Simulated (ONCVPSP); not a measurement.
# Copper: generating and testing an ONCV potential

Task: generate the file, and judge it by its errors in other configurations, its logarithmic derivatives, its ghosts and its cutoff.

The numbers are computed with ONCVPSP 4.0.1.1 (patched build) (LDA (Perdew-Wang 92), scalar-relativistic, spin-unpolarised reference atom).

## Step 1: The design

Typed settings, in words:

```
element                 : copper (Cu, Z = 29)
type                    : optimised norm-conserving Vanderbilt (ONCV)
frozen core             : [Ne] 3s2
valence charge          : 17
reference configuration : 3p6 3d10 4s1
partial waves           : 4s: rc 2.25 bohr, ncon 4, nbas 7, qcut 3.4 1/bohr, 2 projectors, debl 3.4 Ha; 3p: rc 1.00 bohr, ncon 4, nbas 8, qcut 13.9 1/bohr, 2 projectors, debl 3.1 Ha; 3d: rc 1.55 bohr, ncon 4, nbas 9, qcut 12 1/bohr, 2 projectors, debl 3.5 Ha
local potential         : polynomial inside 0.85 bohr (lpopt 5, dvloc0 0 Ha)
core correction         : Teter function, fcfact 2, rcfact 1.05
```

The outer shells as boxes (Hund's rule for the drawing; the calculation is spin-unpolarised):

```
[Ne] core
3s [↑↓]
3p [↑↓][↑↓][↑↓]
3d [↑↓][↑↓][↑↓][↑↓][↑↓]
4s [↑ ]
```

The nodes and maxima of the atom's own shells, from an earlier all-electron run, set the scale for the radii.

All-electron outer shells of the reference configuration (LDA (PZ), scalar-relativistic, ld1.x):

```json
{"shell": "3s", "level (eV)": "-114.15", "outermost node (bohr)": "0.29", "outermost maximum (bohr)": "0.61"}
{"shell": "3p", "level (eV)": "-72.03", "outermost node (bohr)": "0.26", "outermost maximum (bohr)": "0.62"}
{"shell": "3d", "level (eV)": "-5.32", "outermost node (bohr)": "–", "outermost maximum (bohr)": "0.60"}
{"shell": "4s", "level (eV)": "-4.87", "outermost node (bohr)": "0.89", "outermost maximum (bohr)": "2.24"}
{"shell": "4p", "level (eV)": "-0.79", "outermost node (bohr)": "0.98", "outermost maximum (bohr)": "3.52"}
```

## Step 2: Generating the potential

File Cu.dat:

```
# ATOM AND REFERENCE CONFIGURATION
# atsym  z   nc   nv     iexc    psfile
  Cu 29.00    4    3  -001012      upf
#
#   n    l    f
    1    0    2.00
    2    0    2.00
    2    1    6.00
    3    0    2.00
    3    1    6.00
    3    2   10.00
    4    0    1.00
#
# PSEUDOPOTENTIAL AND OPTIMIZATION
# lmax
    2
#
#   l,   rc,      ep,       ncon, nbas, qcut
    0    2.25    0.00    4    7    3.40
    1    1.00    0.00    4    8   13.90
    2    1.55    0.00    4    9   12.00
#
# LOCAL POTENTIAL
# lloc, lpopt,  rc(5),   dvloc0
    4    5    0.85    0.00
#
# VANDERBILT-KLEINMAN-BYLANDER PROJECTORs
# l, nproj, debl
    0    2    3.40
    1    2    3.10
    2    2    3.50
#
# MODEL CORE CHARGE
# icmod, fcfact, rcfact
    3    2.00    1.05
#
# LOG DERIVATIVE ANALYSIS
# epsh1, epsh2, depsh
   -4.00    5.00    0.02
#
# OUTPUT GRID
# rlmax, drl
    6.00    0.01
#
# TEST CONFIGURATIONS
# ncnf
    4
# nvcnf
#   n    l    f
    3
    3    1    6.00
    3    2   10.00
    4    0    0.00
#
    3
    3    1    6.00
    3    2    9.00
    4    0    0.00
#
    3
    3    1    6.00
    3    2    8.00
    4    0    0.00
#
    3
    3    1    6.00
    3    2   10.00
    4    0    0.50
#
```

Run with:

```console
$ oncvpsp.x < Cu.dat > Cu.out
```

The output, Cu.out (without the consistency checks and plot data):

```text
ONCVPSP  (Optimized Norm-Conservinng Vanderbilt PSeudopotential)
scalar-relativistic version 4.0.1.1, modified

#   n    l    f        energy (Ha)
    1    0    2.00    -3.2461996E+02
    2    0    2.00    -3.8968717E+01
    2    1    6.00    -3.3678021E+01
    3    0    2.00    -4.1949477E+00
    3    1    6.00    -2.6471307E+00
    3    2   10.00    -1.9566612E-01
    4    0    1.00    -1.7853985E-01

Reference configufation results
  iterations    39
  all-electron total energy (Ha)   -1.65226354D+03

Begin loop to  construct optimized pseudo wave functions
and semi-local pseudopoentials for all angular momenta

   Wellstate for l =  0  n =  7
     eigenvalue =   3.2215
     asymptotic potential =   3.7215
     half-point radius =  4.4280

Calculating optimized projector #   1

 for l=   0

    Fraction of norm inside rc  0.337417
    Optimizing pswf for qcut=   3.41 a_B^-1,  ecut=   5.80 Ha
    Residual kinetic energy error=  3.24D-04 Ha

    Energy error per electron        Cutoff
         Ha          eV             Ha
         0.01000     0.27211        2.94
         0.00100     0.02721        4.92
         0.00010     0.00272       11.10
         0.00001     0.00027       22.34

Calculating optimized projector #   2

 for l=   0

    Fraction of norm inside rc  0.121697
    Optimizing pswf for qcut=   3.41 a_B^-1,  ecut=   5.80 Ha
    Residual kinetic energy error=  4.55D-02 Ha

    Energy error per electron        Cutoff
         Ha          eV             Ha
         0.01000     0.27211        7.53
         0.00100     0.02721       24.77
         0.00010     0.00272       31.95
         0.00001     0.00027       36.03

   Wellstate for l =  1  n =  4
     eigenvalue =   0.4529
     asymptotic potential =   0.9529
     half-point radius =  2.6596

Calculating optimized projector #   1

 for l=   1

    Fraction of norm inside rc  0.814461
    Optimizing pswf for qcut=  13.91 a_B^-1,  ecut=  96.72 Ha
    Residual kinetic energy error=  7.97D-08 Ha

    Energy error per electron        Cutoff
         Ha          eV             Ha
         0.01000     0.27211       36.17
         0.00100     0.02721       45.60
         0.00010     0.00272       53.26
         0.00001     0.00027       59.71

Calculating optimized projector #   2

 for l=   1

    Fraction of norm inside rc  0.048155
    Optimizing pswf for qcut=  13.91 a_B^-1,  ecut=  96.72 Ha
    Residual kinetic energy error=  7.91D-08 Ha

    Energy error per electron        Cutoff
         Ha          eV             Ha
         0.01000     0.27211       27.70
         0.00100     0.02721       37.98
         0.00010     0.00272       46.83
         0.00001     0.00027       54.36

   Wellstate for l =  2  n =  5
     eigenvalue =   3.3043
     asymptotic potential =   3.8043
     half-point radius =  2.7665

Calculating optimized projector #   1

 for l=   2

    Fraction of norm inside rc  0.828537
    Optimizing pswf for qcut=  12.01 a_B^-1,  ecut=  72.11 Ha
    Residual kinetic energy error=  8.66D-06 Ha

    Energy error per electron        Cutoff
         Ha          eV             Ha
         0.01000     0.27211       41.26
         0.00100     0.02721       48.98
         0.00010     0.00272       55.64
         0.00001     0.00027       65.04

Calculating optimized projector #   2

 for l=   2

    Fraction of norm inside rc  0.191258
    Optimizing pswf for qcut=  12.01 a_B^-1,  ecut=  72.11 Ha
    Residual kinetic energy error=  5.73D-07 Ha

    Energy error per electron        Cutoff
         Ha          eV             Ha
         0.01000     0.27211       44.92
         0.00100     0.02721       53.81
         0.00010     0.00272       60.72
         0.00001     0.00027       66.39

Construct Vanderbilt / Kleinmman-Bylander projectors

B matrix Hermiticity error, ll=   0
   1   2    1.0433E-04

  Orthonormal projector coefficients  1.1002E+01  1.0092E+00

B matrix Hermiticity error, ll=   1
   1   2    4.4153E-04

  Orthonormal projector coefficients  5.6600E+00  7.2516E-01

B matrix Hermiticity error, ll=   2
   1   2   -3.5134E-04

  Orthonormal projector coefficients -6.0329E+00 -2.9500E+00

Model core correction analysis
  based on d2Exc/dn_idn_j

d2excae - all-electron derivatives

   -3.698857D-02   -2.694409D-02   -2.188155D-03
   -2.694427D-02   -2.406293D-02   -7.434485D-03
   -2.188100D-03   -7.431552D-03   -3.348891D-02

d2excps - pseudofunction derivatives with no core correction

   -4.588216D-02   -3.114398D-02   -1.906878D-03
   -3.114431D-02   -2.763429D-02   -7.534129D-03
   -1.906819D-03   -7.531202D-03   -3.355416D-02

rms 2nd derivative error    3.761093E-03

rmatch, rhocmatch    0.3851   49.9647

Teter function model core charge with specified parameters

d2excps - pseudofunction derivatives with core correction

   -4.440555D-02   -3.087726D-02   -1.902891D-03
   -3.087754D-02   -2.757321D-02   -7.533446D-03
   -1.902831D-03   -7.530519D-03   -3.355414D-02

rms 2nd derivative error    3.307578E-03

Pseudoatom total energy -144.278318

Diagnostic tests using Vanderbilt-Kleinman-Bylander pseudopotentials
  1 or more projectors used as specified by nproj input data

   l    rcore       rmatch      e in        delta e   norm test  slope test

   0   2.2625283   2.3312236  -0.1785398  -0.0000005   1.0000154   1.0000415
   0   2.2625283   2.3312236   3.2214602   0.0000537   1.0001393   1.0001393

   1   1.0029254   1.0333764  -2.6471307   0.0000069   1.0001940   1.0002335
   1   1.0029254   1.0333764   0.4528693   0.0001141   1.0004716   1.0004716

   2   1.5521055   1.5992308  -0.1956661  -0.0000018   1.0001079   1.0001152
   2   1.5521055   1.5992308   3.3043339   0.0000649   1.0001336   1.0001336

 Testing for bound ghosts
   n   l    E NL Schr. Eq   E Basis Diag.   E Cutoff

       0                       -2.857771     36.45  WARNING - GHOST(-)
   1   0       -0.178540       -0.172885     36.45

   2   1       -2.647124       -2.646786    301.28

   3   2       -0.195668       -0.193498    184.10

 Testing for highly-localized positive-energy ghosts
       l    <radius>/rc     E Basis Diag.   E Cutoff

Test configuration 0

   n   l     f        eae           eps        diff
   1   0  2.0000 -324.61996195
   2   0  2.0000  -38.96871653
   2   1  6.0000  -33.67802090
   3   0  2.0000   -4.19494765
   3   1  6.0000   -2.64713068   -2.64712379    6.89D-06
   3   2 10.0000   -0.19566612   -0.19566793   -1.81D-06
   4   0  1.0000   -0.17853985   -0.17854037   -5.24D-07

    Total energies and differences
      AE_ref= -1.65226354D+03  AE_tst= -1.65226354D+03  dif=  0.00D+00
      PS_ref= -1.44278318D+02  PS_tst= -1.44278318D+02  dif=  2.64D-12
      PSP excitation error= -2.64D-12

Test configuration 1

   n   l     f        eae           eps        diff
   1   0  2.0000 -324.93950587
   2   0  2.0000  -39.27851046
   2   1  6.0000  -33.98869132
   3   0  2.0000   -4.51415194
   3   1  6.0000   -2.96742625   -2.96460305    2.82D-03
   3   2 10.0000   -0.51474213   -0.51472625    1.59D-05

    Total energies and differences
      AE_ref= -1.65226354D+03  AE_tst= -1.65195377D+03  dif=  3.10D-01
      PS_ref= -1.44278318D+02  PS_tst= -1.43968430D+02  dif=  3.10D-01
      PSP excitation error= -1.25D-04

Test configuration 2

   n   l     f        eae           eps        diff
   1   0  2.0000 -325.56606652
   2   0  2.0000  -39.91728589
   2   1  6.0000  -34.62600406
   3   0  2.0000   -5.13741963
   3   1  6.0000   -3.58579148   -3.58329986    2.49D-03
   3   2  9.0000   -1.10195248   -1.09997039    1.98D-03

    Total energies and differences
      AE_ref= -1.65226354D+03  AE_tst= -1.65115671D+03  dif=  1.11D+00
      PS_ref= -1.44278318D+02  PS_tst= -1.43171997D+02  dif=  1.11D+00
      PSP excitation error=  5.09D-04

Test configuration 3

psatom: WARNING lschvkbb convergence error n,l,iter=   3   2   3
ea(ii),et,emin,emax -1.956679E-01 -2.152347E-01 -2.152347E-01 -2.152347E-01
run_config: WARNING for fully non-local PS atom, stg. 1
 WARNING no output for configuration 4

Test configuration 4

   n   l     f        eae           eps        diff
   1   0  2.0000 -324.77185203
   2   0  2.0000  -39.11635318
   2   1  6.0000  -33.82604311
   3   0  2.0000   -4.34683201
   3   1  6.0000   -2.79953617   -2.79826729    1.27D-03
   3   2 10.0000   -0.34780637   -0.34777329    3.31D-05
   4   0  0.5000   -0.30830996   -0.30843464   -1.25D-04

    Total energies and differences
      AE_ref= -1.65226354D+03  AE_tst= -1.65214225D+03  dif=  1.21D-01
      PS_ref= -1.44278318D+02  PS_tst= -1.44157046D+02  dif=  1.21D-01
      PSP excitation error=  8.66D-06
```

Wall time 5.3 s (1 thread of Neoverse-N1, shared host).

All-electron and pseudo partial waves u(r) = r·R(r), from the program's wave files:

```csv
r (bohr),4s AE,4s PS,3p AE,3p PS
0.113,0.1160,0.0092,-0.6508,0.1132
0.225,0.0975,0.0206,-0.2387,0.4020
0.338,-0.1005,0.0364,0.5089,0.7553
0.450,-0.2312,0.0576,1.0123,1.0449
0.563,-0.2540,0.0850,1.2214,1.2003
0.675,-0.1986,0.1181,1.2257,1.2110
0.788,-0.1011,0.1572,1.1217,1.1177
0.900,0.0106,0.2009,0.9749,0.9745
1.013,0.1228,0.2493,0.8192,0.8191
1.125,0.2254,0.3005,0.6751,0.6750
1.238,0.3165,0.3542,0.5474,0.5473
1.350,0.3934,0.4075,0.4402,0.4401
1.463,0.4575,0.4590,0.3506,0.3505
1.575,0.5088,0.5054,0.2783,0.2783
1.688,0.5493,0.5455,0.2195,0.2195
1.800,0.5796,0.5771,0.1730,0.1729
1.913,0.6015,0.6004,0.1356,0.1356
2.025,0.6158,0.6155,0.1064,0.1063
2.138,0.6238,0.6238,0.0831,0.0831
2.250,0.6265,0.6264,0.0650,0.0650
2.363,0.6245,0.6245,0.0506,0.0506
2.475,0.6189,0.6189,0.0395,0.0395
2.588,0.6100,0.6100,0.0307,0.0307
2.700,0.5986,0.5986,0.0239,0.0239
2.813,0.5851,0.5851,0.0186,0.0186
2.925,0.5700,0.5700,0.0145,0.0145
```

Densities times 4π (e/bohr³); a dash where the program caps the true core:

```csv
r (bohr),pseudo valence,true core,model core
0.113,6.302,–,77.92
0.338,41.78,100.8,9.133
0.563,54.64,12.4,0.01326
0.788,31.19,4.324,4.728e-05
1.013,11.5,1.183,2.005e-07
1.238,4.209,0.2903,0
1.463,1.859,0.06864,0
1.688,0.9446,0.01606,0
1.913,0.5312,0.003762,0
2.138,0.3218,0.0008864,0
2.363,0.2052,0.00021,0
2.588,0.1357,5.017e-05,0
2.813,0.09193,1.208e-05,0
```

## Step 3: Transferability, from the output's test configurations

1 test gave no usable energy difference (3p6 3d8 4s0).

Energies count from the reference configuration 3p6 3d10 4s1; the error is all-electron less pseudo.

| valence configuration | charge | ΔE all-electron (eV) | error AE − PS (meV) |
| --- | --- | --- | --- |
| 3p6 3d10 4s0 | +1 | 8.429 | -3.4 |
| 3p6 3d9 4s0 | +2 | 30.118 | +14 |
| 3p6 3d10 4s0.5 | +0.5 | 3.300 | +0.2 |

## Step 4: Scattering by logarithmic derivatives

Taken from the files of the generation run. The phase is arctan(r·R′/R) of the radial function R, unwrapped, with energies in Ha. A pole is an energy at which the radial function vanishes at the test radius. The pseudo phase is shifted by a multiple of π to meet the all-electron one at the reference energy. Levels narrower than the energy grid can be missing from the poles. The last column is the largest difference on the grid between −0.5 and +0.5 Ha.

| channel | radius (bohr) | reference (Ha) | poles AE | poles PS | window around the reference with phases within 0.05 rad (Ha) | largest difference near zero (rad) |
| --- | --- | --- | --- | --- | --- | --- |
| s | 2.29 | -0.18 | 1.10 | -2.85, 1.09 | above -2.8 | 0.000 |
| p | 1.01 | -2.65 | -0.49 | -0.49 | the whole range | 0.000 |
| d | 1.57 | -0.20 | 0.21 | 0.21 | the whole range | 0.000 |

Phases (rad) along the scan:

```csv
E (Ha),s AE,s PS,d AE,d PS
-3.98,1.379,4.515,1.290,1.290
-3.50,1.358,4.496,1.267,1.267
-3.02,1.333,4.469,1.237,1.237
-2.54,1.299,1.300,1.196,1.196
-2.06,1.249,1.249,1.135,1.135
-1.58,1.162,1.162,1.033,1.033
-1.10,0.976,0.975,0.809,0.810
-0.62,0.376,0.376,0.025,0.025
-0.14,-0.877,-0.877,-1.242,-1.242
0.34,-1.339,-1.340,-1.641,-1.641
0.82,-1.508,-1.509,-1.848,-1.848
1.30,-1.611,-1.611,-2.058,-2.058
1.78,-1.704,-1.705,-2.391,-2.390
2.26,-1.835,-1.836,-3.015,-3.014
2.74,-2.150,-2.152,-3.737,-3.737
3.22,-3.410,-3.410,-4.142,-4.142
3.70,-4.271,-4.272,-4.344,-4.344
4.18,-4.483,-4.487,-4.461,-4.461
4.66,-4.574,-4.580,-4.537,-4.537
```

## Step 5: Plane-wave cutoff and ghosts

From the same output: the cutoffs (Ha) at which the residual kinetic energy of the hardest occupied pseudo-wave falls to 1 and 0.1 mHa per electron are 49 Ha and 56 Ha.

The program's own ghost test: GHOST(-) flagged for s at -77.8 eV; no localised positive-energy state flagged.

Cutoff (Ha) at which the first wave of each channel reaches a given error (Ha per electron):

```csv
error,s,p,d
1.0e-02,2.9,36.2,41.3
3.2e-03,4.0,41.1,45.4
1.0e-03,4.9,45.6,49.0
3.2e-04,5.9,49.7,52.2
1.0e-04,11.1,53.3,55.6
3.2e-05,19.6,56.6,58.8
1.0e-05,22.3,59.7,65.0
```

## Step 6: Results

```
                                                quantity                                       value
  cutoffs for 1 and 0.1 mHa per electron, occupied waves                             49 Ha and 56 Ha
                                            bound ghosts                              s at -77.76 eV
                                          GHOST(+) flags                          none at low energy
                            largest test error (AE − PS)  +14 meV, for 3p6 3d9 4s0 (1 test unsolved)
largest phase difference near zero energy, channels read                                   0.000 rad
 rms error of d²Exc/dn², without and with the model core                           3.76 and 3.31 mHa
```

It has a bound ghost (s), a state that the atom doesn't have, and that rules the file out. The worst unpolarised test, 3p6 3d9 4s0, is off by 14 meV on 30.1 eV; by total energies transferability rates as good where solved. Atomic tests can pass in spite of a ghost, since they solve only for the levels asked. Of the tests 1 gave no usable energy difference, which is a warning in itself. By its cutoff, 49 Ha for the looser tolerance, it is hard. Near zero energy the phases of the channels with partial waves agree within 0.001 rad.
